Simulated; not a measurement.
# TiSn: optical response, part 2 of 4

The task, for TiSn: find the equilibrium cell, relax to small forces and stress, compute the optical spectrum and estimate band transport.

DFT PBEsol, scalar-relativistic, plane waves, PAW. The steps go on from the part before. This is a trial structure built by rule; it need not be a known or stable form of this composition.

**4. The relaxation**

Input file input.yaml:

```yaml
crystal:
  lattice:
    - [0.0, 2.7581092996, 2.7581092996]
    - [2.7581092996, 0.0, 2.7581092996]
    - [2.7581092996, 2.7581092996, 0.0]
  atoms:
    - { symbol: Ti, position: [0.0, 0.0, 0.0] }
    - { symbol: Sn, position: [0.5, 0.5, 0.5] }
basis:
  ecutwfc: 420
kpoints:
  mp_grid: { grid: [14, 14, 14] }
hamiltonian:
  xc: pbesol
scf:
  occupations: { method: gaussian, width: 0.1 }
output:
  forces: true
  stress: true
  eigenvalues: true
relax:
  adjacent_minimum: "off"
  f_tol: 0.005
  max_steps: 80
  cell: { stress_tol: 0.05 }
```

The program printed:

```text
Warning: RAYON_NUM_THREADS=1 ignored (pool sized by the plan → 1); use --threads N
Engine: dft, x86_64-unknown-linux-gnu
Pseudopotentials: kind: paw
Pseudopotential: Ti, paw, valence charge 12, recommended cutoff 420 eV (normal), Ti.paw
Pseudopotential: Sn, paw, valence charge 14, recommended cutoff 420 eV (normal), Sn.paw
Functional definition: PBEsol
  exchange = pbesol_x
  correlation = pbesol_c
Crystal: 2 atoms, lattice volume = 41.963 Å³
Basis set: ecut = 420 eV, 869 PW (Γ), exchange–correlation on 54×54×54 points (8 copies of the dense FFT grid, shifted against one another)
Bands: 17, of which v1, the nominal top of the filled ones, is band 13 counted from 1 (12 counted from 0)
Symmetry: 48 space group operations
Space group: Fm-3m (ITA 225), of the structure as read, at distance tolerance 3.5e-5 Å
k-points: 104 of 2744
Non-local potential: Ti, projectors of the file, l = 0: 3, l = 1: 2, l = 2: 3, l = 3: 1
Non-local potential: Sn, projectors of the file, l = 0: 2, l = 1: 2, l = 2: 2, l = 3: 2
PAW form: soft (Blöchl's): semilocal exchange-correlation on the pseudo side does not see the compensation charge
PAW frozen core: Ti, regenerated for the run's functional, and the local potential with it (the file was generated under x = pbe(κ = 0.804, μ = 0.2195149727645171), c = pbe(β = 0.06672455060314922))
PAW frozen core: Sn, regenerated for the run's functional, and the local potential with it (the file was generated under x = pbe(κ = 0.804, μ = 0.2195149727645171), c = pbe(β = 0.06672455060314922))
PAW one-centre angular grid: Ti, 590 points (default); XC on 64 Gauss nodes
PAW one-centre angular grid: Sn, 590 points (default); XC on 64 Gauss nodes
Initial density: superposition of atomic densities (neutral atoms: chi_scale 0, normalization atom), corrected by the library's trained network
Initial wavefunctions: pseudopotential atomic-orbital guess
Functional: x = pbesol(κ = 0.804, μ = 0.12345679012345678), c = pbesol(β = 0.046)
SCF iter   1: F=—  HF=-8423.914789 eV  |F-HF|=—  |Δ(HF+E_count)|=         —  Δρ=1.22e-2  dr2=8.52e-2  ethr=1.77e-3  ⟨swp⟩=5.2  Hψ=8826  notcnv=0
preconditioner: auto → Kerker (q_TF=auto, 2.519 Å⁻¹)  [metal: Δε(μ)=0.012 eV  Ē_g=14.786 eV  σ=0.100 eV  W_gap=0.07  n_scr=14 (ndim 8)  ℏωp=24.3 eV  f_vac=0.000  D(μ)=0.74/eV (n_scr^D=0)]
SCF iter   2: F=—  HF=-8423.902694 eV  |F-HF|=—  |Δ(HF+E_count)|=   1.21e-2  Δρ=5.62e-3  dr2=2.00e-2  ethr=3.28e-4  ⟨swp⟩=2.0  Hψ=2984  notcnv=0
SCF iter   3: F=—  HF=-8423.899231 eV  |F-HF|=—  |Δ(HF+E_count)|=   3.46e-3  Δρ=7.48e-4  dr2=3.35e-4  ethr=7.70e-5  ⟨swp⟩=2.0  Hψ=2040  notcnv=0
SCF iter   4: F=—  HF=-8423.899184 eV  |F-HF|=—  |Δ(HF+E_count)|=   4.66e-5  Δρ=1.61e-4  dr2=1.41e-5  ethr=1.29e-6  ⟨swp⟩=2.0  Hψ=2192  notcnv=0
SCF iter   5: F=—  HF=-8423.899183 eV  |F-HF|=—  |Δ(HF+E_count)|=   1.40e-6  Δρ=3.89e-5  dr2=4.72e-7  ethr=5.41e-8  ⟨swp⟩=2.0  Hψ=2694  notcnv=0
SCF iter   6: F=-8423.899183 eV  HF=-8423.899183 eV  |F-HF|=6.84e-8  |Δ(HF+E_count)|=   2.41e-7  Δρ=1.37e-5  dr2=9.84e-8  ethr=3.85e-10  ⟨swp⟩=5.7  Hψ=7577  notcnv=0
SCF 1 converged in 6 iterations: F = -8423.899183 eV  dr2 = 9.84e-8
relax step   1: F+E_penalty+E_count = -8423.89918256 eV  Δ(F+E_penalty+E_count) = +0.000e0 eV  max|allowed force component| = 4.455e-29 eV/Å  Δτ_max = 0.0000 Å  P = +0.222 GPa  Ω = 41.963 Å³  (6 SCF iters, dr2 threshold 1.00e-7 eV, accepted)
Crystal: 2 atoms, lattice volume = 42.164 Å³
Initial density: handed on by an earlier stage of this run
Initial wavefunctions: those handed on with the density
iter 1 solved again at ethr=2.86e-7 eV; its pass at ethr=3.10e-3 eV (dr2=7.43e-5 eV) is discarded
SCF iter   1: F=—  HF=-8423.899159 eV  |F-HF|=—  |Δ(HF+E_count)|=         —  Δρ=3.06e-4  dr2=7.32e-5  ethr=2.86e-7  ⟨swp⟩=2.0  Hψ=11284  notcnv=0
preconditioner: auto → Kerker (q_TF=auto, 2.517 Å⁻¹)  [metal: Δε(μ)=0.010 eV  Ē_g=14.643 eV  σ=0.100 eV  W_gap=0.05  n_scr=14 (ndim 8)  ℏωp=24.3 eV  f_vac=0.000  D(μ)=0.79/eV (n_scr^D=0)]
SCF iter   2: F=—  HF=-8423.899151 eV  |F-HF|=—  |Δ(HF+E_count)|=   8.13e-6  Δρ=1.64e-4  dr2=2.19e-5  ethr=2.81e-7  ⟨swp⟩=1.5  Hψ=1817  notcnv=0
SCF iter   3: F=—  HF=-8423.899146 eV  |F-HF|=—  |Δ(HF+E_count)|=   5.16e-6  Δρ=3.28e-5  dr2=8.72e-7  ethr=8.42e-8  ⟨swp⟩=2.0  Hψ=1977  notcnv=0
iter 4 did not close the SCF: its close was put off for the readings that it lacked (scf_convergence_deferred on its scf_iter line)
SCF iter   4: F=-8423.899146 eV  HF=-8423.899146 eV  |F-HF|=5.41e-9  |Δ(HF+E_count)|=   2.30e-7  Δρ=7.18e-6  dr2=1.58e-8  ethr=3.35e-9  ⟨swp⟩=2.0  Hψ=2628  notcnv=0
iter 5 did not close the SCF: its close was put off for the readings that it lacked (scf_convergence_deferred on its scf_iter line)
SCF iter   5: F=-8423.899146 eV  HF=-8423.899146 eV  |F-HF|=1.93e-10  |Δ(HF+E_count)|=   1.36e-9  Δρ=1.34e-6  dr2=6.78e-10  ethr=6.09e-11  ⟨swp⟩=2.4  Hψ=2784  notcnv=0
SCF iter   6: F=-8423.899146 eV  HF=-8423.899146 eV  |F-HF|=4.00e-11  |Δ(HF+E_count)|=  7.28e-12  Δρ=4.81e-7  dr2=8.62e-11  ethr=2.61e-12  ⟨swp⟩=1.1  Hψ=5310  notcnv=0
SCF 2 converged in 6 iterations: F = -8423.899146 eV  dr2 = 8.62e-11
relax step   2: F+E_penalty+E_count = -8423.89914597 eV  Δ(F+E_penalty+E_count) = +3.658e-5 eV  max|allowed force component| = 1.615e-28 eV/Å  Δτ_max = 0.0000 Å  P = -0.222 GPa  Ω = 42.164 Å³  energy of the carried Pulay correction = -3.528e-5 eV  (6 SCF iters, dr2 threshold 1.23e-7 eV, rejected (line search))
Crystal: 2 atoms, lattice volume = 42.063 Å³
iter 1 solved again at ethr=6.47e-8 eV; its pass at ethr=3.10e-3 eV (dr2=1.68e-5 eV) is discarded
SCF iter   1: F=—  HF=-8423.899237 eV  |F-HF|=—  |Δ(HF+E_count)|=         —  Δρ=1.47e-4  dr2=1.68e-5  ethr=6.47e-8  ⟨swp⟩=2.0  Hψ=11182  notcnv=0
preconditioner: auto → Kerker (q_TF=auto, 2.518 Å⁻¹)  [metal: Δε(μ)=0.011 eV  Ē_g=14.640 eV  σ=0.100 eV  W_gap=0.06  n_scr=14 (ndim 8)  ℏωp=24.3 eV  f_vac=0.000  D(μ)=0.80/eV (n_scr^D=0)]
SCF iter   2: F=—  HF=-8423.899238 eV  |F-HF|=—  |Δ(HF+E_count)|=   9.05e-7  Δρ=7.89e-5  dr2=5.05e-6  ethr=6.47e-8  ⟨swp⟩=1.4  Hψ=1815  notcnv=0
SCF iter   3: F=—  HF=-8423.899236 eV  |F-HF|=—  |Δ(HF+E_count)|=   1.91e-6  Δρ=1.57e-5  dr2=1.97e-7  ethr=1.94e-8  ⟨swp⟩=2.0  Hψ=1979  notcnv=0
SCF iter   4: F=—  HF=-8423.899234 eV  |F-HF|=—  |Δ(HF+E_count)|=   2.17e-6  Δρ=3.49e-6  dr2=3.63e-9  ethr=7.57e-10  ⟨swp⟩=2.0  Hψ=2628  notcnv=0
SCF iter   5: F=—  HF=-8423.899234 eV  |F-HF|=—  |Δ(HF+E_count)|=  1.18e-10  Δρ=6.61e-7  dr2=1.55e-10  ethr=1.40e-11  ⟨swp⟩=2.5  Hψ=2844  notcnv=0
SCF iter   6: F=—  HF=-8423.899234 eV  |F-HF|=—  |Δ(HF+E_count)|=  3.64e-12  Δρ=2.32e-7  dr2=2.05e-11  ethr=1.00e-12  ⟨swp⟩=6.0  Hψ=7730  notcnv=0
SCF iter   7: F=-8423.899234 eV  HF=-8423.899234 eV  |F-HF|=0.00e0  |Δ(HF+E_count)|=  1.82e-12  Δρ=4.08e-8  dr2=4.17e-13  ethr=1.00e-12  ⟨swp⟩=5.1  Hψ=6689  notcnv=0
SCF 3 converged in 7 iterations: F = -8423.899234 eV  dr2 = 4.17e-13
relax step   3: F+E_penalty+E_count = -8423.89923389 eV  Δ(F+E_penalty+E_count) = -5.134e-5 eV  max|allowed force component| = 2.265e-29 eV/Å  Δτ_max = 0.0000 Å  P = -0.001 GPa  Ω = 42.063 Å³  energy of the carried Pulay correction = -1.762e-5 eV  (7 SCF iters, accepted)
Initial wavefunctions: pseudopotential atomic-orbital guess (no wavefunctions were taken with the density)
iter 1 solved again at ethr=1.19e-8 eV; its pass at ethr=3.10e-3 eV (dr2=3.09e-6 eV) is discarded
SCF iter   1: F=—  HF=-8423.899255 eV  |F-HF|=—  |Δ(HF+E_count)|=         —  Δρ=6.52e-5  dr2=3.71e-8  ethr=1.19e-8  ⟨swp⟩=4.0  Hψ=13227  notcnv=0
preconditioner: auto → Kerker (q_TF=auto, 2.518 Å⁻¹)  [metal: Δε(μ)=0.011 eV  Ē_g=14.644 eV  σ=0.100 eV  W_gap=0.06  n_scr=14 (ndim 8)  ℏωp=24.3 eV  f_vac=0.000  D(μ)=0.79/eV (n_scr^D=0)]
SCF iter   2: F=—  HF=-8423.899256 eV  |F-HF|=—  |Δ(HF+E_count)|=   1.34e-6  Δρ=3.31e-5  dr2=9.55e-9  ethr=1.43e-10  ⟨swp⟩=2.0  Hψ=2308  notcnv=0
iter 3 did not close the SCF: its close was put off for the readings that it lacked (scf_convergence_deferred on its scf_iter line)
SCF iter   3: F=-8423.899256 eV  HF=-8423.899256 eV  |F-HF|=0.00e0  |Δ(HF+E_count)|=   1.39e-7  Δρ=2.24e-7  dr2=8.89e-12  ethr=3.67e-11  ⟨swp⟩=1.0  Hψ=1768  notcnv=0
iter 4 did not close the SCF: its close was put off for the readings that it lacked (scf_convergence_deferred on its scf_iter line)
SCF iter   4: F=-8423.899256 eV  HF=-8423.899256 eV  |F-HF|=1.82e-12  |Δ(HF+E_count)|=  3.64e-12  Δρ=5.86e-8  dr2=9.43e-13  ethr=1.00e-12  ⟨swp⟩=1.1  Hψ=1794  notcnv=0
iter 5 did not close the SCF: its close was put off for the readings that it lacked (scf_convergence_deferred on its scf_iter line)
SCF iter   5: F=-8423.899256 eV  HF=-8423.899256 eV  |F-HF|=3.64e-12  |Δ(HF+E_count)|=    0.00e0  Δρ=9.59e-9  dr2=3.08e-14  ethr=1.00e-12  ⟨swp⟩=1.0  Hψ=1768  notcnv=0
iter 6 did not close the SCF: its close was put off for the readings that it lacked (scf_convergence_deferred on its scf_iter line)
SCF iter   6: F=-8423.899256 eV  HF=-8423.899256 eV  |F-HF|=3.64e-12  |Δ(HF+E_count)|=  3.64e-12  Δρ=1.71e-9  dr2=6.51e-16  ethr=1.00e-12  ⟨swp⟩=1.0  Hψ=1768  notcnv=0
SCF iter   7: F=-8423.899256 eV  HF=-8423.899256 eV  |F-HF|=1.82e-12  |Δ(HF+E_count)|=  3.64e-12  Δρ=4.46e-10  dr2=1.23e-16  ethr=1.00e-12  ⟨swp⟩=2.7  Hψ=4587  notcnv=0
SCF 4 converged in 7 iterations: F = -8423.899256 eV  dr2 = 1.23e-16
relax step   4: F+E_penalty+E_count = -8423.89925616 eV  Δ(F+E_penalty+E_count) = -2.226e-5 eV  max|allowed force component| = 1.666e-29 eV/Å  Δτ_max = 0.0000 Å  P = -0.001 GPa  Ω = 42.063 Å³  stress off target by 1.23e-3 GPa  SCF on the basis re-selected at this cell (its energy is not comparable with the rows above)  (7 SCF iters)
basis re-selected at this cell: Δ(F+E_penalty+E_count) = -2.226e-5 eV, ΔP = -0.000 GPa vs the last step (what re-selecting the basis moved, of the pressure what is left beyond the Pulay correction that the steps carried, after the strain that the cell walked since its last selection, with what the two solves' SCF thresholds leave and, on support functions, any second-order correction that the steps lacked; it is no measure of the basis error at this ecutwfc). This SCF's stress stands 1.23e-3 GPa from its target on what of the cell is left free (relax.cell.stress_tol is 5.00e-2 GPa) and its largest allowed force component is 1.67e-29 eV/Å (relax.f_tol is 5.00e-3 eV/Å): within both
SCF converged after 7 iterations
Free energy (F): -8423.899256 eV
Harris-Foulkes:  -8423.899256 eV  (|F-HF|=1.82e-12)
Internal energy: -8423.895282 eV  (E = F + TS)
E sigma→0 (E₀):  -8423.897269 eV
Entropy (-TS):   -0.003974 eV (-1.987 meV/atom)
Fermi energy:    12.362532 eV
--- Per-component energies (eV) ---
  E_band       = -227.385683
  E_kinetic    = 461.727987
  E_local      = -1658.129311  (includes V_loc(G=0)·N_el)
  E_nonlocal   = -19.430677
  E_hartree    = 867.934295
  E_xc         = -476.505076
  E_vxc        = -219.335038  (∫ρ·V_xc dr)
  E_paw        = -5089.383560  (= ΣΔE_a)
  E_vpaw       = -528.087337  (= ΣTr[D̂ρ^β])
  E_aug_tail   = 0.000103  (compensation charges beyond the density's cutoff)
  E_ewald      = -2510.533268
  E_core_change = 0.424224  (= ΣΔE_core)
  E_smearing   = -0.003974  (= −TS)
  E_closure    = 0.000000  (closes the sum)
  Σ components = -8423.899256   (vs F -8423.899256, Δ=0.00e0)
--- Forces (eV/Å), atoms counted from 1 ---
  atom   1  Ti     0.00000000    -0.00000000    -0.00000000
  atom   2  Sn     0.00000000    -0.00000000     0.00000000
  max |Σ_I F_I| component: 3.40e-29 eV/Å
--- Stress (GPa, compression-positive) ---
       -0.001233       0.000000       0.000000
       -0.000000      -0.001233       0.000000
        0.000000       0.000000      -0.001233
  P = ⅓ Tr σ = -0.0012 GPa (-0.012 kbar)
--- Band table (eV; the first three rows and the last of 104) ---
  k-point 0: bands = ["-44.6362", "-21.0077", "-21.0077", "-21.0077", "-8.4670", "-8.4670", "-8.3922", "-8.3922", "-8.3922", "2.4451", "12.4464", "12.4464", "12.4464", "12.8845", "12.8845", "15.8771", "15.8771"]
  k-point 1: bands = ["-44.6360", "-21.0097", "-21.0082", "-21.0082", "-8.4651", "-8.4651", "-8.3915", "-8.3906", "-8.3906", "2.5239", "12.3052", "12.4334", "12.4334", "12.7662", "12.7662", "15.5450", "16.0810"]
  k-point 2: bands = ["-44.6357", "-21.0154", "-21.0098", "-21.0098", "-8.4597", "-8.4597", "-8.3897", "-8.3860", "-8.3860", "2.7583", "11.8449", "12.2065", "12.2065", "12.7090", "12.7090", "14.8952", "16.5710"]
  k-point 103: bands = ["-44.6327", "-21.0342", "-21.0297", "-21.0266", "-8.4658", "-8.4293", "-8.3832", "-8.3652", "-8.3350", "5.6247", "9.4413", "9.8759", "10.4728", "13.5957", "13.7222", "13.7269", "14.0095"]
--- Relaxed structure (3 steps of the walk, 2 accepted, 1 SCFs on fresh bases) ---
  F+E_penalty+E_count = -8423.89925616 eV   max|allowed force component| = 1.666e-29 eV/Å   (the final SCF, on the basis selected at the relaxed cell)
  cell:  # Å, volume = 42.0632 Å³
    - [-3.8215290246716924e-35, 2.7603065657902586, 2.7603065657902586]
    - [2.7603065657902586, -1.2738430082238973e-34, 2.7603065657902586]
    - [2.7603065657902586, 2.7603065657902586, -1.0190744065791179e-34]
  atoms:
    - { symbol: Ti, position: [-7.144662344391357e-47, 5.556959601193277e-47, 1.13785363262529e-46] }
    - { symbol: Sn, position: [0.5, 0.5, 0.5] }
```

It took 13 s on 1 thread of an x86-64 CPU, shared host; peak memory 0.45 GiB.

The steps of the relaxation:

| step | energy from step 1 (eV/cell) | largest force component (eV/Å) | pressure (GPa) | volume (Å³) |
| --- | --- | --- | --- | --- |
| 1 | 0.0000 | 0.0000 | 0.22 | 41.96 |
| 2 | 0.0000 | 0.0000 | -0.22 | 42.16 |
| 3 | -0.0001 | 0.0000 | 0.00 | 42.06 |
| 4 | -0.0001 | 0.0000 | 0.00 | 42.06 |

Step 1 is the start. Step 4 repeats the geometry before it on a plane-wave basis chosen anew for that cell, so its energy need not be comparable with the rows above.

Lengths and angles in the start's conventional setting:

|  | before | after | change |
| --- | --- | --- | --- |
| a (Å) | 5.516 | 5.521 | +0.1 % |
| b (Å) | 5.516 | 5.521 | +0.1 % |
| c (Å) | 5.516 | 5.521 | +0.1 % |
| volume (Å³/atom) | 20.98 | 21.03 | +0.2 % |
| shortest distance (Å) | 2.758 | 2.760 | +0.1 % |
| space group (0.01 Å) | Fm-3m | Fm-3m | same |

Forces and stress were held to the start's 48 operations: a distortion of lower symmetry was not tested.

It is a trial structure (swap of C by Sn in TiC), so another structure or a mixture of phases may lie lower.

(Continued in part 3 of 4.)
